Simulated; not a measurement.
# Y3Si2F: a trial structure relaxed, part 2 of 3

Aim: relax a trial structure of Y3Si2F and see where it ends.

DFT PBE, scalar-relativistic, plane waves, PAW. Earlier steps stand in the parts before.

**4. A loose first relaxation**

Input file input.yaml:

```yaml
crystal:
  lattice:
    - [5.84333304, 0.0, 0.0]
    - [-2.92166652, 5.06047486, 0.0]
    - [0.0, 0.0, 3.53999302]
  atoms:
    - { symbol: "Y", position: [0.5, 0.0, 0.5] }
    - { symbol: "Y", position: [0.5, 0.5, 0.5] }
    - { symbol: "Y", position: [0.0, 0.5, 0.5] }
    - { symbol: Si, position: [0.33333333, 0.66666667, 0.0] }
    - { symbol: Si, position: [0.66666667, 0.33333333, 0.0] }
    - { symbol: F, position: [0.0, 0.0, 0.0] }
basis:
  ecutwfc: 420
kpoints:
  mp_grid: { grid: [3, 3, 6] }
hamiltonian:
  xc: pbe
scf:
  occupations: { method: gaussian, width: 0.1 }
  lower_state_search: "off"
output:
  forces: true
  stress: true
  eigenvalues: true
relax:
  adjacent_minimum: "off"
  f_tol: 0.04
  max_steps: 70
  cell: { stress_tol: 0.4 }
```

On the command line:

```console
$ dft run input.yaml --threads 1 --pin off --max-ram 2048MiB --backend cpu --events-out ev --progress --plain --runs-dir out
```

What it wrote:

```text
Warning: RAYON_NUM_THREADS=1 ignored (pool sized by the plan → 1); use --threads N
Engine: dft, aarch64-unknown-linux-gnu
Pseudopotentials: kind: paw
Pseudopotential: Y, paw, valence charge 11, recommended cutoff 420 eV (normal), Y.paw
Pseudopotential: Si, paw, valence charge 4, recommended cutoff 420 eV (normal), Si.paw
Pseudopotential: F, paw, valence charge 7, recommended cutoff 420 eV (normal), F.paw
Functional definition: PBE
  parameter kappa = 0.804
  parameter beta = 0.06672455060314922
  exchange = pbe_x(kappa = kappa, mu = beta*pi^2/3)
  correlation = pbe_c(beta = beta)
Crystal: 6 atoms, lattice volume = 104.678 Å³
Basis set: ecut = 420 eV, 2051 PW (Γ), exchange–correlation on 80×80×48 points (8 copies of the dense FFT grid, shifted against one another)
Bands: 30, of which v1, the nominal top of the filled ones, is band 24 counted from 1 (23 counted from 0)
Symmetry: 24 space group operations
Space group: P6/mmm (ITA 191), of the structure as read, at distance tolerance 4.7e-5 Å
k-points: 12 of 54
Non-local potential: Y, projectors of the file, l = 0: 3, l = 1: 2, l = 2: 2, l = 3: 1
Non-local potential: Si, projectors of the file, l = 0: 2, l = 1: 2, l = 2: 2
Non-local potential: F, projectors of the file, l = 0: 2, l = 1: 2, l = 2: 1
PAW form: soft (Blöchl's): semilocal exchange-correlation on the pseudo side does not see the compensation charge
PAW one-centre angular grid: Y, 590 points (default); XC on 64 Gauss nodes
PAW one-centre angular grid: Si, 110 points (default); XC on 64 Gauss nodes
PAW one-centre angular grid: F, 110 points (default); XC on 64 Gauss nodes
Initial density: superposition of atomic densities (neutral atoms: chi_scale 0, normalization atom), corrected by the library's trained network
Initial wavefunctions: pseudopotential atomic-orbital guess
Functional: x = pbe(κ = 0.804, μ = 0.2195149727645171), c = pbe(β = 0.06672455060314922)
SCF iter   1: F=—  HF=-13617.077170 eV  |F-HF|=—  |Δ(HF+E_count)|=         —  Δρ=7.76e-3  dr2=4.88e-2  ethr=1.77e-3  ⟨swp⟩=5.9  Hψ=1673  notcnv=0
preconditioner: auto → LDOS  [metal: Δε(μ)=0.069 eV  Ē_g=13.876 eV  σ=0.100 eV  W_gap=0.34  n_scr=26 (ndim 8)  ℏωp=23.5 eV  f_vac=0.021  D(μ)=4.41/eV (n_scr^D=32)  β→1.0]
SCF iter   2: F=—  HF=-13617.076199 eV  |F-HF|=—  |Δ(HF+E_count)|=   9.71e-4  Δρ=4.51e-3  dr2=1.82e-2  ethr=1.02e-4  ⟨swp⟩=2.5  Hψ=757  notcnv=0  defer=8
SCF iter   3: F=—  HF=-13617.078306 eV  |F-HF|=—  |Δ(HF+E_count)|=   2.11e-3  Δρ=5.16e-3  dr2=2.08e-2  ethr=3.80e-5  ⟨swp⟩=2.2  Hψ=616  notcnv=0  defer=8
SCF iter   4: F=—  HF=-13617.074237 eV  |F-HF|=—  |Δ(HF+E_count)|=   4.07e-3  Δρ=7.69e-4  dr2=5.89e-4  ethr=3.80e-5  ⟨swp⟩=2.0  Hψ=620  notcnv=0  defer=7
SCF iter   5: F=—  HF=-13617.074312 eV  |F-HF|=—  |Δ(HF+E_count)|=   7.47e-5  Δρ=2.04e-4  dr2=4.12e-5  ethr=1.23e-6  ⟨swp⟩=2.0  Hψ=460  notcnv=0  defer=7
SCF iter   6: F=—  HF=-13617.074436 eV  |F-HF|=—  |Δ(HF+E_count)|=   1.24e-4  Δρ=3.09e-5  dr2=7.78e-7  ethr=8.59e-8  ⟨swp⟩=2.3  Hψ=566  notcnv=0  defer=7
SCF iter   7: F=-13617.074437 eV  HF=-13617.074437 eV  |F-HF|=4.66e-8  |Δ(HF+E_count)|=   8.75e-7  Δρ=6.96e-6  dr2=3.29e-8  ethr=2.08e-10  ⟨swp⟩=9.3  Hψ=1726  notcnv=0
SCF 1 converged in 7 iterations: F = -13617.074437 eV  dr2 = 3.29e-8
relax step   1: F+E_penalty+E_count = -13617.07443677 eV  Δ(F+E_penalty+E_count) = +0.000e0 eV  max|allowed force component| = 2.332e-17 eV/Å  Δτ_max = 0.0000 Å  P = +55.729 GPa  Ω = 104.678 Å³  (7 SCF iters, dr2 threshold 1.00e-7 eV, accepted)
Crystal: 6 atoms, lattice volume = 120.517 Å³
Basis set: ecut = 420 eV, 2335 PW (Γ), exchange–correlation on 80×80×48 points (8 copies of the dense FFT grid, shifted against one another)
Initial density: handed on by an earlier stage of this run
Initial wavefunctions: those handed on with the density
SCF iter   1: F=—  HF=-13622.233253 eV  |F-HF|=—  |Δ(HF+E_count)|=         —  Δρ=3.50e-2  dr2=2.90e0  ethr=3.10e-3  ⟨swp⟩=7.0  Hψ=1388  notcnv=0
preconditioner: auto → LDOS  [metal: Δε(μ)=0.033 eV  Ē_g=5.111 eV  σ=0.100 eV  W_gap=0.18  n_scr=26 (ndim 8)  ℏωp=15.9 eV  f_vac=0.049  D(μ)=5.74/eV (n_scr^D=56)  β→1.0]
SCF iter   2: F=—  HF=-13622.070158 eV  |F-HF|=—  |Δ(HF+E_count)|=   1.63e-1  Δρ=7.25e-2  dr2=5.41e0  ethr=3.10e-3  ⟨swp⟩=3.2  Hψ=728  notcnv=0  defer=9
SCF iter   3: F=—  HF=-13621.401925 eV  |F-HF|=—  |Δ(HF+E_count)|=   6.68e-1  Δρ=1.04e-2  dr2=1.02e-1  ethr=3.10e-3  ⟨swp⟩=2.0  Hψ=668  notcnv=0  defer=10
SCF iter   4: F=—  HF=-13621.394754 eV  |F-HF|=—  |Δ(HF+E_count)|=   7.17e-3  Δρ=6.95e-3  dr2=7.03e-2  ethr=2.13e-4  ⟨swp⟩=2.0  Hψ=645  notcnv=0  defer=11
SCF iter   5: F=—  HF=-13621.385413 eV  |F-HF|=—  |Δ(HF+E_count)|=   9.34e-3  Δρ=1.99e-3  dr2=6.28e-3  ethr=1.46e-4  ⟨swp⟩=2.0  Hψ=430  notcnv=0  defer=11
SCF iter   6: F=—  HF=-13621.384953 eV  |F-HF|=—  |Δ(HF+E_count)|=   4.60e-4  Δρ=1.15e-4  dr2=1.82e-5  ethr=1.31e-5  ⟨swp⟩=2.0  Hψ=521  notcnv=0  defer=11
SCF iter   7: F=—  HF=-13621.385301 eV  |F-HF|=—  |Δ(HF+E_count)|=   3.49e-4  Δρ=4.81e-5  dr2=3.44e-6  ethr=3.79e-8  ⟨swp⟩=2.0  Hψ=634  notcnv=0  defer=11
SCF iter   8: F=—  HF=-13621.385302 eV  |F-HF|=—  |Δ(HF+E_count)|=   9.18e-7  Δρ=2.18e-5  dr2=7.36e-7  ethr=7.17e-9  ⟨swp⟩=2.1  Hψ=469  notcnv=0  defer=11
SCF iter   9: F=-13621.385302 eV  HF=-13621.385302 eV  |F-HF|=1.13e-7  |Δ(HF+E_count)|=   9.65e-8  Δρ=8.97e-6  dr2=1.28e-7  ethr=1.25e-9  ⟨swp⟩=8.8  Hψ=1446  notcnv=0
SCF 2 converged in 9 iterations: F = -13621.385302 eV  dr2 = 1.28e-7
relax step   2: F+E_penalty+E_count = -13621.38530197 eV  Δ(F+E_penalty+E_count) = -4.311e0 eV  max|allowed force component| = 2.660e-17 eV/Å  Δτ_max = 0.0000 Å  P = +33.409 GPa  Ω = 120.517 Å³  energy of the carried Pulay correction = -1.221e-2 eV  (9 SCF iters, dr2 threshold 6.00e-7 eV, accepted)
Crystal: 6 atoms, lattice volume = 135.312 Å³
Basis set: ecut = 420 eV, 2653 PW (Γ), exchange–correlation on 80×80×48 points (8 copies of the dense FFT grid, shifted against one another)
SCF iter   1: F=—  HF=-13624.373884 eV  |F-HF|=—  |Δ(HF+E_count)|=         —  Δρ=2.67e-2  dr2=1.91e0  ethr=3.10e-3  ⟨swp⟩=6.5  Hψ=1361  notcnv=0
preconditioner: auto → LDOS  [insulator: Δε(μ)=0.157 eV  Ē_g=4.760 eV  σ=0.100 eV  W_gap=0.67  n_scr=32 (ndim 8)  ℏωp=15.0 eV  f_vac=0.058  D(μ)=2.08/eV (n_scr^D=8)  ε∞_Penn≈10.9  β→1.0]
SCF iter   2: F=—  HF=-13625.842038 eV  |F-HF|=—  |Δ(HF+E_count)|=    1.47e0  Δρ=1.56e-1  dr2=4.01e1  ethr=3.10e-3  ⟨swp⟩=3.6  Hψ=740  notcnv=0  defer=10  recentre
SCF iter   3: F=—  HF=-13624.097823 eV  |F-HF|=—  |Δ(HF+E_count)|=    1.74e0  Δρ=1.92e-2  dr2=1.01e0  ethr=3.10e-3  ⟨swp⟩=3.1  Hψ=843  notcnv=0  defer=6
SCF iter   4: F=—  HF=-13623.859422 eV  |F-HF|=—  |Δ(HF+E_count)|=   2.38e-1  Δρ=8.69e-3  dr2=2.10e-1  ethr=2.11e-3  ⟨swp⟩=1.9  Hψ=480  notcnv=0  defer=9
SCF iter   5: F=—  HF=-13623.806243 eV  |F-HF|=—  |Δ(HF+E_count)|=   5.32e-2  Δρ=8.48e-4  dr2=1.57e-3  ethr=4.37e-4  ⟨swp⟩=2.0  Hψ=577  notcnv=0  defer=11
SCF iter   6: F=—  HF=-13623.806294 eV  |F-HF|=—  |Δ(HF+E_count)|=   5.13e-5  Δρ=9.40e-4  dr2=1.66e-3  ethr=3.26e-6  ⟨swp⟩=2.1  Hψ=504  notcnv=0  defer=11
SCF iter   7: F=—  HF=-13623.806032 eV  |F-HF|=—  |Δ(HF+E_count)|=   2.62e-4  Δρ=3.69e-4  dr2=2.97e-4  ethr=3.26e-6  ⟨swp⟩=1.9  Hψ=384  notcnv=0  defer=11
SCF iter   8: F=—  HF=-13623.806326 eV  |F-HF|=—  |Δ(HF+E_count)|=   2.94e-4  Δρ=1.12e-4  dr2=2.79e-5  ethr=6.19e-7  ⟨swp⟩=1.9  Hψ=408  notcnv=0  defer=11
SCF iter   9: F=-13623.806320 eV  HF=-13623.806321 eV  |F-HF|=4.10e-7  |Δ(HF+E_count)|=   5.28e-6  Δρ=1.91e-5  dr2=5.31e-7  ethr=1.25e-9  ⟨swp⟩=8.4  Hψ=1819  notcnv=0
SCF 3 converged in 9 iterations: F = -13623.806320 eV  dr2 = 5.31e-7
relax step   3: F+E_penalty+E_count = -13623.80632016 eV  Δ(F+E_penalty+E_count) = -2.421e0 eV  max|allowed force component| = 1.850e-17 eV/Å  Δτ_max = 0.0000 Å  P = +18.758 GPa  Ω = 135.312 Å³  energy of the carried Pulay correction = -2.230e-2 eV  (9 SCF iters, dr2 threshold 6.00e-7 eV, accepted)
[... 15 lines left out ...]
relax step   4: F+E_penalty+E_count = -13625.11910050 eV  Δ(F+E_penalty+E_count) = -1.313e0 eV  max|allowed force component| = 3.335e-17 eV/Å  Δτ_max = 0.0000 Å  P = +8.666 GPa  Ω = 149.534 Å³  energy of the carried Pulay correction = -3.100e-2 eV  (10 SCF iters, dr2 threshold 6.00e-7 eV, accepted)
[... 15 lines left out ...]
relax step   5: F+E_penalty+E_count = -13625.67558530 eV  Δ(F+E_penalty+E_count) = -5.565e-1 eV  max|allowed force component| = 5.397e-18 eV/Å  Δτ_max = 0.0000 Å  P = +2.604 GPa  Ω = 160.913 Å³  energy of the carried Pulay correction = -3.752e-2 eV  (9 SCF iters, dr2 threshold 6.00e-7 eV, accepted)
[... 15 lines left out ...]
relax step   6: F+E_penalty+E_count = -13625.74305430 eV  Δ(F+E_penalty+E_count) = -6.747e-2 eV  max|allowed force component| = 1.041e-17 eV/Å  Δτ_max = 0.0000 Å  P = +0.139 GPa  Ω = 166.255 Å³  energy of the carried Pulay correction = -4.045e-2 eV  (8 SCF iters, dr2 threshold 6.00e-7 eV, accepted)
[... 15 lines left out ...]
relax step   7: F+E_penalty+E_count = -13626.40394186 eV  Δ(F+E_penalty+E_count) = -6.609e-1 eV  max|allowed force component| = 1.388e-17 eV/Å  Δτ_max = 0.0000 Å  P = +4.065 GPa  Ω = 166.255 Å³  stress off target by 4.87e0 GPa  SCF on the basis re-selected at this cell (its energy is not comparable with the rows above)  (9 SCF iters)
[... 14 lines left out ...]
relax step   8: F+E_penalty+E_count = -13626.57671699 eV  Δ(F+E_penalty+E_count) = -1.728e-1 eV  max|allowed force component| = 2.274e-17 eV/Å  Δτ_max = 0.0000 Å  P = +1.415 GPa  Ω = 174.944 Å³  energy of the carried Pulay correction = -5.499e-3 eV  (8 SCF iters, dr2 threshold 6.00e-7 eV, accepted)
[... 13 lines left out ...]
relax step   9: F+E_penalty+E_count = -13626.59929438 eV  Δ(F+E_penalty+E_count) = -2.258e-2 eV  max|allowed force component| = 9.059e-18 eV/Å  Δτ_max = 0.0000 Å  P = -0.287 GPa  Ω = 181.686 Å³  energy of the carried Pulay correction = -1.168e-2 eV  (8 SCF iters, dr2 threshold 6.00e-7 eV, accepted)
Basis set: ecut = 420 eV, 3553 PW (Γ), exchange–correlation on 100×100×54 points (8 copies of the dense FFT grid, shifted against one another)
iter 1 solved again at ethr=2.17e-7 eV; its pass at ethr=3.10e-3 eV (dr2=1.04e-4 eV) is discarded
SCF iter   1: F=—  HF=-13626.613927 eV  |F-HF|=—  |Δ(HF+E_count)|=         —  Δρ=5.24e-4  dr2=8.64e-5  ethr=2.17e-7  ⟨swp⟩=3.9  Hψ=2546  notcnv=0
preconditioner: auto → Resta (q_TF=auto, 2.185 Å⁻¹)  ε∞=12.5  [insulator: Δε(μ)=0.199 eV  Ē_g=3.812 eV  σ=0.100 eV  W_gap=0.84  n_scr=32 (ndim 8)  ℏωp=12.9 eV  f_vac=0.074  D(μ)=0.33/eV (n_scr^D=0)  ε∞_Penn≈12.5]
SCF iter   2: F=—  HF=-13626.614264 eV  |F-HF|=—  |Δ(HF+E_count)|=   3.36e-4  Δρ=2.58e-4  dr2=7.08e-5  ethr=1.80e-7  ⟨swp⟩=2.0  Hψ=498  notcnv=0
SCF iter   3: F=—  HF=-13626.614343 eV  |F-HF|=—  |Δ(HF+E_count)|=   7.92e-5  Δρ=1.55e-4  dr2=6.21e-6  ethr=1.48e-7  ⟨swp⟩=2.0  Hψ=489  notcnv=0
SCF iter   4: F=—  HF=-13626.614392 eV  |F-HF|=—  |Δ(HF+E_count)|=   4.90e-5  Δρ=5.79e-5  dr2=9.40e-7  ethr=1.29e-8  ⟨swp⟩=2.0  Hψ=498  notcnv=0
SCF iter   5: F=—  HF=-13626.614395 eV  |F-HF|=—  |Δ(HF+E_count)|=   3.43e-6  Δρ=1.06e-5  dr2=4.06e-8  ethr=1.96e-9  ⟨swp⟩=2.0  Hψ=498  notcnv=0
SCF iter   6: F=-13626.614395 eV  HF=-13626.614395 eV  |F-HF|=2.09e-9  |Δ(HF+E_count)|=   2.67e-7  Δρ=8.77e-7  dr2=1.44e-9  ethr=8.00e-12  ⟨swp⟩=4.2  Hψ=1491  notcnv=0
SCF 10 converged in 6 iterations: F = -13626.614395 eV  dr2 = 1.44e-9
relax step  10: F+E_penalty+E_count = -13626.61439548 eV  Δ(F+E_penalty+E_count) = -1.510e-2 eV  max|allowed force component| = 9.252e-18 eV/Å  Δτ_max = 0.0000 Å  P = -0.241 GPa  Ω = 181.686 Å³  stress off target by 2.79e-1 GPa  SCF on the basis re-selected at this cell (its energy is not comparable with the rows above)  (6 SCF iters)
basis re-selected at this cell: Δ(F+E_penalty+E_count) = -1.510e-2 eV, ΔP = +0.046 GPa vs the last step (what re-selecting the basis moved, of the pressure what is left beyond the Pulay correction that the steps carried, after the strain that the cell walked since its last selection, with what the two solves' SCF thresholds leave and, on support functions, any second-order correction that the steps lacked; it is no measure of the basis error at this ecutwfc). The dense FFT grid was sized anew with the basis: this SCF ran on 50×50×27 points, the steps before it on 48×48×27, so part of this shift can come from that change (see relax.cell in the input reference). This SCF's stress stands 2.79e-1 GPa from its target on what of the cell is left free (relax.cell.stress_tol is 4.00e-1 GPa) and its largest allowed force component is 9.25e-18 eV/Å (relax.f_tol is 4.00e-2 eV/Å): within both
SCF converged after 6 iterations
Free energy (F): -13626.614395 eV
Harris-Foulkes:  -13626.614395 eV  (|F-HF|=2.09e-9)
Internal energy: -13626.612727 eV  (E = F + TS)
E sigma→0 (E₀):  -13626.613561 eV
Entropy (-TS):   -0.001668 eV (-0.278 meV/atom)
Fermi energy:    5.568523 eV
--- Per-component energies (eV) ---
  E_band       = -501.381042
  E_kinetic    = 1196.436137
  E_local      = -3091.046139  (includes V_loc(G=0)·N_el)
  E_nonlocal   = 275.281557
  E_hartree    = 1069.225271
  E_xc         = -709.165817
  E_vxc        = -791.279803  (∫ρ·V_xc dr)
  E_paw        = -9701.055571  (= ΣΔE_a)
  E_vpaw       = -229.225708  (= ΣTr[D̂ρ^β])
  E_aug_tail   = 0.002051  (compensation charges beyond the density's cutoff)
  E_ewald      = -2666.290217
  E_smearing   = -0.001668  (= −TS)
  E_closure    = -0.000000  (closes the sum)
  Σ components = -13626.614395   (vs F -13626.614395, Δ=0.00e0)
--- Forces (eV/Å), atoms counted from 1 ---
  atom   1  Y      0.00000000    -0.00000000     0.00000000
  atom   2  Y     -0.00000000     0.00000000     0.00000000
  atom   3  Y      0.00000000    -0.00000000     0.00000000
  atom   4  Si    -0.00000000     0.00000000     0.00000000
  atom   5  Si    -0.00000000    -0.00000000     0.00000000
  atom   6  F      0.00000000    -0.00000000     0.00000000
  max |Σ_I F_I| component: 4.63e-18 eV/Å
--- Stress (GPa, compression-positive) ---
       -0.278714      -0.000000       0.000000
        0.000000      -0.278714       0.000000
        0.000000       0.000000      -0.164694
  P = ⅓ Tr σ = -0.2407 GPa (-2.407 kbar)
--- Band table (eV; the first three rows and the last of 12) ---
  k-point 0: bands = ["-37.4985", "-37.4778", "-37.4778", "-17.7645", "-17.7645", "-17.6601", "-17.5715", "-17.2996", "-17.2740", "-17.2740", "-17.2646", "-17.2646", "-14.2672", "-2.4498", "-0.7276", "2.5963", "2.5963", "3.8269", "3.8269", "4.3681", "4.4783", "4.8443", "5.4704", "5.4704", "5.7638", "5.7789", "5.7789", "7.2719", "7.6590", "7.6590"]
  k-point 1: bands = ["-37.4955", "-37.4750", "-37.4750", "-17.7597", "-17.7597", "-17.6564", "-17.5599", "-17.3542", "-17.3131", "-17.3131", "-17.2683", "-17.2683", "-14.2628", "-2.1223", "-0.8621", "3.0117", "3.0117", "3.8061", "3.8061", "4.1833", "4.2884", "4.3929", "4.9773", "4.9773", "5.8859", "5.9842", "5.9842", "7.3914", "8.0488", "8.0488"]
  k-point 2: bands = ["-37.4895", "-37.4693", "-37.4693", "-17.7500", "-17.7500", "-17.6490", "-17.5365", "-17.4612", "-17.4085", "-17.4085", "-17.2569", "-17.2569", "-14.2541", "-1.2484", "-1.1255", "2.6363", "3.6666", "3.6666", "3.9573", "4.0870", "4.0870", "4.2887", "4.4521", "4.4521", "6.2130", "6.2130", "6.4288", "7.2316", "7.2316", "8.0778"]
  k-point 11: bands = ["-37.4765", "-37.4765", "-37.4665", "-17.7363", "-17.6946", "-17.6946", "-17.4847", "-17.4847", "-17.4555", "-17.3910", "-17.3910", "-17.2612", "-14.2498", "-0.8946", "-0.8946", "2.6209", "2.6209", "3.8775", "3.9066", "3.9066", "4.1848", "4.3460", "4.6213", "4.6213", "6.3211", "6.7883", "6.7883", "7.3641", "7.3641", "7.4615"]
--- Relaxed structure (8 steps of the walk, 8 accepted, 2 SCFs on fresh bases) ---
  F+E_penalty+E_count = -13626.61439548 eV   max|allowed force component| = 9.252e-18 eV/Å   (the final SCF, on the basis selected at the relaxed cell)
  cell:  # Å, volume = 181.6855 Å³
    - [7.459359460736669, 6.367736523108596e-34, 0.0]
    - [-3.7296797303683347, 6.459994788957746, 0.0]
    - [0.0, 0.0, 3.770392554621227]
  atoms:
    - { symbol: Y, position: [0.5, -9.694621299686972e-35, 0.5] }
    - { symbol: Y, position: [0.5, 0.5, 0.5] }
    - { symbol: Y, position: [0.0, 0.5, 0.5] }
    - { symbol: Si, position: [0.33333333333333337, 0.6666666666666667, 0.0] }
    - { symbol: Si, position: [0.6666666666666667, 0.33333333333333337, 0.0] }
    - { symbol: F, position: [-4.662817147940083e-35, -2.2316294728023686e-35, 0.0] }
```

Wall time 43 s (1 thread of Arm Neoverse V1, shared host); peak memory 0.41 GiB.

Relaxation path:

| step | E - E(step 1) (eV/cell) | largest force component (eV/Å) | pressure (GPa) | volume (Å³) |
| --- | --- | --- | --- | --- |
| 1 | 0.0000 | 0.0000 | 55.73 | 104.68 |
| 2 | -4.3109 | 0.0000 | 33.41 | 120.52 |
| 3 | -6.7319 | 0.0000 | 18.76 | 135.31 |
| 4 | -8.0447 | 0.0000 | 8.67 | 149.53 |
| 5 | -8.6011 | 0.0000 | 2.60 | 160.91 |
| 6 | -8.6686 | 0.0000 | 0.14 | 166.25 |
| 7 | -9.3295 | 0.0000 | 4.06 | 166.25 |
| 8 | -9.5023 | 0.0000 | 1.41 | 174.94 |
| 9 | -9.5249 | 0.0000 | -0.29 | 181.69 |
| 10 | -9.5400 | 0.0000 | -0.24 | 181.69 |

Step 1 is the start. Steps 7, 10 each repeat the geometry before them on a plane-wave basis chosen anew, so the energy can jump there without any move.

|  | before | after | change |
| --- | --- | --- | --- |
| a (Å) | 5.843 | 7.459 | +27.7 % |
| b (Å) | 5.843 | 7.459 | +27.7 % |
| c (Å) | 3.540 | 3.770 | +6.5 % |
| volume (Å³/atom) | 17.45 | 30.28 | +73.6 % |
| shortest distance (Å) | 2.445 | 2.862 | +17.1 % |
| space group (0.01 Å) | P6/mmm | P6/mmm | same |

The run keeps the 24 symmetry operations of the start, so it could not have lowered the symmetry.

(Continued in part 3 of 3.)
